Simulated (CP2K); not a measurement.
# C2H7AlSi (SMILES [SiH3][CH]1[CH2][AlH]1) at IPEA1-xTB

What is the vertical electron affinity of C2H7AlSi at IPEA1-xTB? 

The results are computed with CP2K 2026.2.

4 further runs of the same task are left out: 4 set aside as unsound or not needed.

## (1) The molecule

C2H7AlSi: 11 atoms, total charge 0, spin state singlet. SMILES: `[SiH3][CH]1[CH2][AlH]1`. Geometry: a GFN2-xTB relaxation, a rough one for these elements and not checked as a minimum.

Bond lengths: Si1–C2 1.889 Å, C2–Al4 1.946 Å, C3–Al4 1.931 Å, Si1–H5 1.465 Å, Si1–H6 1.469 Å, Si1–H7 1.470 Å, C2–H8 1.096 Å, C3–H9 1.091 Å, C3–H10 1.090 Å, Al4–H11 1.551 Å. Some angles: Si1–C2–Al4 135.8°, C2–Al4–C3 51.0°, Si1–C2–H8 109.0°, Al4–C2–H8 112.8°, C2–Si1–H5 109.1°, C2–Si1–H6 111.6°, C2–Si1–H7 109.0°, C2–Al4–H11 154.8°, C3–Al4–H11 154.1°, Al4–C3–H9 119.5°. A long bond or contact: C2–C3 1.671 Å.

## (2) Energy and forces at IPEA1-xTB

calc.inp

```
&FORCE_EVAL
  METHOD Quickstep
  &DFT
    &QS
      METHOD XTB
      EPS_DEFAULT 1.0E-10
      &XTB
        GFN_TYPE TBLITE
        &TBLITE
          METHOD IPEA1
        &END TBLITE
        CHECK_ATOMIC_CHARGES F
      &END XTB
    &END QS
    &POISSON
      PERIODIC NONE
      POISSON_SOLVER ANALYTIC
    &END POISSON
    &SCF
      SCF_GUESS ATOMIC
      EPS_SCF 1.0E-07
      MAX_SCF 150
      ADDED_MOS 2
      &DIAGONALIZATION
        ALGORITHM STANDARD
      &END DIAGONALIZATION
      &MIXING
        METHOD DIRECT_P_MIXING
        ALPHA 0.4
      &END MIXING
      &SMEAR ON
        METHOD FERMI_DIRAC
        ELECTRONIC_TEMPERATURE [K] 300
      &END SMEAR
    &END SCF
    &PRINT
      &MOMENTS
        PERIODIC F
        REFERENCE COM
        MAX_MOMENT 1
      &END MOMENTS
      &MO ON
        ENERGIES T
        OCCUPATION_NUMBERS T
        NDIGITS 6
        &EACH
          QS_SCF 0
        &END EACH
        ADD_LAST NUMERIC
      &END MO
      &HIRSHFELD OFF
      &END HIRSHFELD
    &END PRINT
  &END DFT
  &SUBSYS
    &CELL
      ABC 13 15.8 14
      PERIODIC NONE
    &END CELL
    &COORD
      SCALED T
      Si   0.47039769   0.61282911   0.42472929
      C    0.46720615   0.50630316   0.48592500
      C    0.55363615   0.49342215   0.57303714
      Al   0.54843154   0.40297405   0.48035714
      H    0.38570923   0.61758038   0.35593143
      H    0.46034769   0.68251076   0.49355857
      H    0.56942615   0.62246076   0.37519571
      H    0.39034154   0.49613608   0.51599357
      H    0.61429077   0.54095253   0.56806714
      H    0.51975769   0.49804810   0.64406857
      H    0.58320538   0.31748924   0.43656071
    &END COORD
  &END SUBSYS
  &PRINT
    &FORCES ON
    &END FORCES
  &END PRINT
&END FORCE_EVAL

&GLOBAL
  PROJECT calc
  RUN_TYPE ENERGY_FORCE
  PRINT_LEVEL MEDIUM
&END GLOBAL
```

On the command line:

```
$ OMP_NUM_THREADS=1 cp2k.psmp -i calc.inp > calc.out 2>&1
```

Output, cut to the lines that bear on the results:

```text
CP2K| version string:                                       CP2K version 2026.2
[...]
 GLOBAL| Method name                                                        CP2K
[...]
 GLOBAL| Run type                                                   ENERGY_FORCE
[...]
                             - Atoms:                                         11
[...]
                             - Spherical basis functions:                     42
[...]
 Number of electrons:                                                         22
[...]
  *** SCF run converged in    17 steps ***
[...]
  Fermi energy:                                                -0.28453942494457
[...]
 TB_DIPOLE| Moment [Debye]          0.64506424      -2.74422764       0.53143518
 TB_DIPOLE| Derivative [a.u.]       0.00000000       0.00000000       0.00000000
[...]
 ENERGY| Total FORCE_EVAL ( QS ) energy [hartree]            -11.820680024566698
 FORCES| Atomic forces [hartree/bohr]
 FORCES|   Atom     x               y               z               |f|
 FORCES|      1  2.27317107E-03 -2.07080172E-03  1.45863597E-03   3.40340203E-03
 FORCES|      2 -3.91841934E-03  2.12728052E-02 -1.01008969E-02   2.38728793E-02
 FORCES|      3  6.92002472E-03 -1.37948499E-02 -5.11595554E-03   1.62590783E-02
 FORCES|      4  8.44931546E-03 -1.75719455E-02 -3.49245078E-03   1.98081148E-02
 FORCES|      5  1.01017580E-02  9.20857306E-04  7.43645985E-03   1.25775367E-02
 FORCES|      6  1.56154859E-03 -8.89936328E-03 -1.10462037E-02   1.42707994E-02
 FORCES|      7 -1.16023075E-02  6.66476793E-04  5.42159602E-03   1.28238619E-02
 FORCES|      8 -7.58353724E-03 -5.67877679E-03  3.64719369E-03   1.01518749E-02
 FORCES|      9  3.17181405E-03  6.88833084E-03  1.94934263E-03   7.83003466E-03
 FORCES|     10 -3.34205648E-03  2.58745399E-03  3.67869546E-03   5.60330795E-03
 FORCES|     11 -6.03131138E-03  1.56798130E-02  6.16358329E-03   1.78947761E-02
 FORCES| Sum    -2.68014777E-16 -2.53269627E-16 -1.41379963E-16
 FORCES| Total atomic force                                       3.94924954E-16
[...]
```

It took 0.88 s on 1 thread of Intel Xeon 6975P-C (Granite Rapids), shared host; peak memory 0.19 GiB.

## (3) The doublet anion at the same level

gas.inp

```
&GLOBAL
    PROJECT_NAME gas
    RUN_TYPE ENERGY_FORCE
    PRINT_LEVEL MEDIUM
&END GLOBAL

&FORCE_EVAL
    METHOD QUICKSTEP
    &DFT
        CHARGE -1
        MULTIPLICITY 2
        UNRESTRICTED_KOHN_SHAM T
        &QS
            METHOD XTB
            EPS_DEFAULT 1.0E-10
            &XTB
                GFN_TYPE TBLITE
                &TBLITE
                    METHOD IPEA1
                &END TBLITE
                CHECK_ATOMIC_CHARGES F
            &END XTB
        &END QS
        ! isolated system
        &POISSON
            PERIODIC NONE
            POISSON_SOLVER ANALYTIC
        &END POISSON
        ! self-consistent field
        &SCF
            SCF_GUESS ATOMIC
            EPS_SCF 1.0E-07
            MAX_SCF 150
            ADDED_MOS 4
            &DIAGONALIZATION
                ALGORITHM STANDARD
            &END DIAGONALIZATION
            &MIXING
                METHOD DIRECT_P_MIXING
                ALPHA 0.4
            &END MIXING
            &SMEAR ON
                METHOD FERMI_DIRAC
                ELECTRONIC_TEMPERATURE [K] 300
            &END SMEAR
        &END SCF
        &PRINT
            &MOMENTS
                PERIODIC F
                REFERENCE COM
                MAX_MOMENT 1
            &END MOMENTS
            &MO ON
                ENERGIES T
                OCCUPATION_NUMBERS T
                NDIGITS 6
                &EACH
                    QS_SCF 0
                &END EACH
                ADD_LAST NUMERIC
            &END MO
            &HIRSHFELD OFF
            &END HIRSHFELD
        &END PRINT
    &END DFT
    &SUBSYS
        &CELL
            ABC 13 15.8 14
            PERIODIC NONE
        &END CELL
        &COORD
            SCALED T
            Si   0.47039769   0.61282911   0.42472929
            C    0.46720615   0.50630316   0.48592500
            C    0.55363615   0.49342215   0.57303714
            Al   0.54843154   0.40297405   0.48035714
            H    0.38570923   0.61758038   0.35593143
            H    0.46034769   0.68251076   0.49355857
            H    0.56942615   0.62246076   0.37519571
            H    0.39034154   0.49613608   0.51599357
            H    0.61429077   0.54095253   0.56806714
            H    0.51975769   0.49804810   0.64406857
            H    0.58320538   0.31748924   0.43656071
        &END COORD
    &END SUBSYS
    &PRINT
        &FORCES ON
        &END FORCES
    &END PRINT
&END FORCE_EVAL
```

On the command line:

```
$ OMP_NUM_THREADS=1 cp2k.psmp gas.inp > gas.out
```

Output, cut to the lines that bear on the results:

```text
CP2K| version string:                                       CP2K version 2026.2
[...]
 GLOBAL| Method name                                                        CP2K
[...]
 GLOBAL| Run type                                                   ENERGY_FORCE
[...]
                             - Atoms:                                         11
[...]
                             - Spherical basis functions:                     42
[...]
 Number of electrons:                                                         12
[...]
  *** SCF run converged in    18 steps ***
[...]
  Fermi energy:                                                -0.10174089938630
[...]
 TB_DIPOLE| Moment [Debye]         -0.26960687      -0.28422211       0.43058797
 TB_DIPOLE| Derivative [a.u.]       0.00000000       0.00000000       0.00000000
[...]
 ENERGY| Total FORCE_EVAL ( QS ) energy [hartree]            -11.999075277276663
 FORCES| Atomic forces [hartree/bohr]
 FORCES|   Atom     x               y               z               |f|
 FORCES|      1  2.37877856E-03 -1.10584092E-02  1.42799316E-02   1.82171197E-02
 FORCES|      2 -7.25231535E-03  5.14208285E-02 -5.76972678E-03   5.22492816E-02
 FORCES|      3  2.87043581E-05  3.21762603E-03 -3.42048076E-03   4.69612924E-03
 FORCES|      4  6.18852388E-03 -2.76974972E-02 -7.38598264E-03   2.93257893E-02
 FORCES|      5  1.22877386E-02  2.36043849E-03  8.82679447E-03   1.53124945E-02
 FORCES|      6  1.93528855E-03 -5.45305139E-03 -1.68915494E-02   1.78551267E-02
 FORCES|      7 -1.59214374E-02  2.44687792E-03  6.36960370E-03   1.73219870E-02
 FORCES|      8 -7.95655905E-03 -7.00458876E-03  2.89730649E-03   1.09893349E-02
 FORCES|      9  5.11909228E-03  8.99545253E-03  1.89417479E-03   1.05219376E-02
 FORCES|     10 -5.54830927E-03  3.60305342E-03  5.86282018E-03   8.83959219E-03
 FORCES|     11  8.74049493E-03 -2.08307303E-02 -6.66289171E-03   2.35522760E-02
 FORCES| Sum     3.81639165E-17 -1.80411242E-16  1.99493200E-16
 FORCES| Total atomic force                                       2.71665672E-16
[...]
```

Run time: 0.92 s. Hardware: 1 thread of Intel Xeon 6975P-C (Granite Rapids), shared host; peak memory 0.19 GiB.

## (4) Results

Level: IPEA1-xTB.

```
                                                   quantity         value
                             singlet C2H7AlSi: total energy  -11.82068 Eh
singlet C2H7AlSi: dipole moment (from atomic charges alone)        2.87 D
                              singlet C2H7AlSi: HOMO energy      -9.68 eV
                              singlet C2H7AlSi: LUMO energy      -6.85 eV
                            singlet C2H7AlSi: HOMO–LUMO gap       2.83 eV
                 singlet C2H7AlSi: largest force on an atom    1.228 eV/Å
                                doublet anion: total energy  -11.99908 Eh
          doublet anion: HOMO energy (highest over α and β)      -2.94 eV
           doublet anion: LUMO energy (lowest over α and β)      -2.59 eV
                    doublet anion: largest force on an atom    2.687 eV/Å
          vertical electron affinity (to the doublet anion)      4.854 eV
```

In words: At fixed nuclei the extra electron is bound by 4.85 eV (112 kcal/mol). The largest force (singlet C2H7AlSi) is 1.23 eV/Å: the shape isn't a stationary point for this species at this level. No empirical shift is applied, and without it xTB methods put this difference several eV too high. The dipole (singlet C2H7AlSi) comes from point charges on the atoms alone, without atomic dipoles, so it is partial.
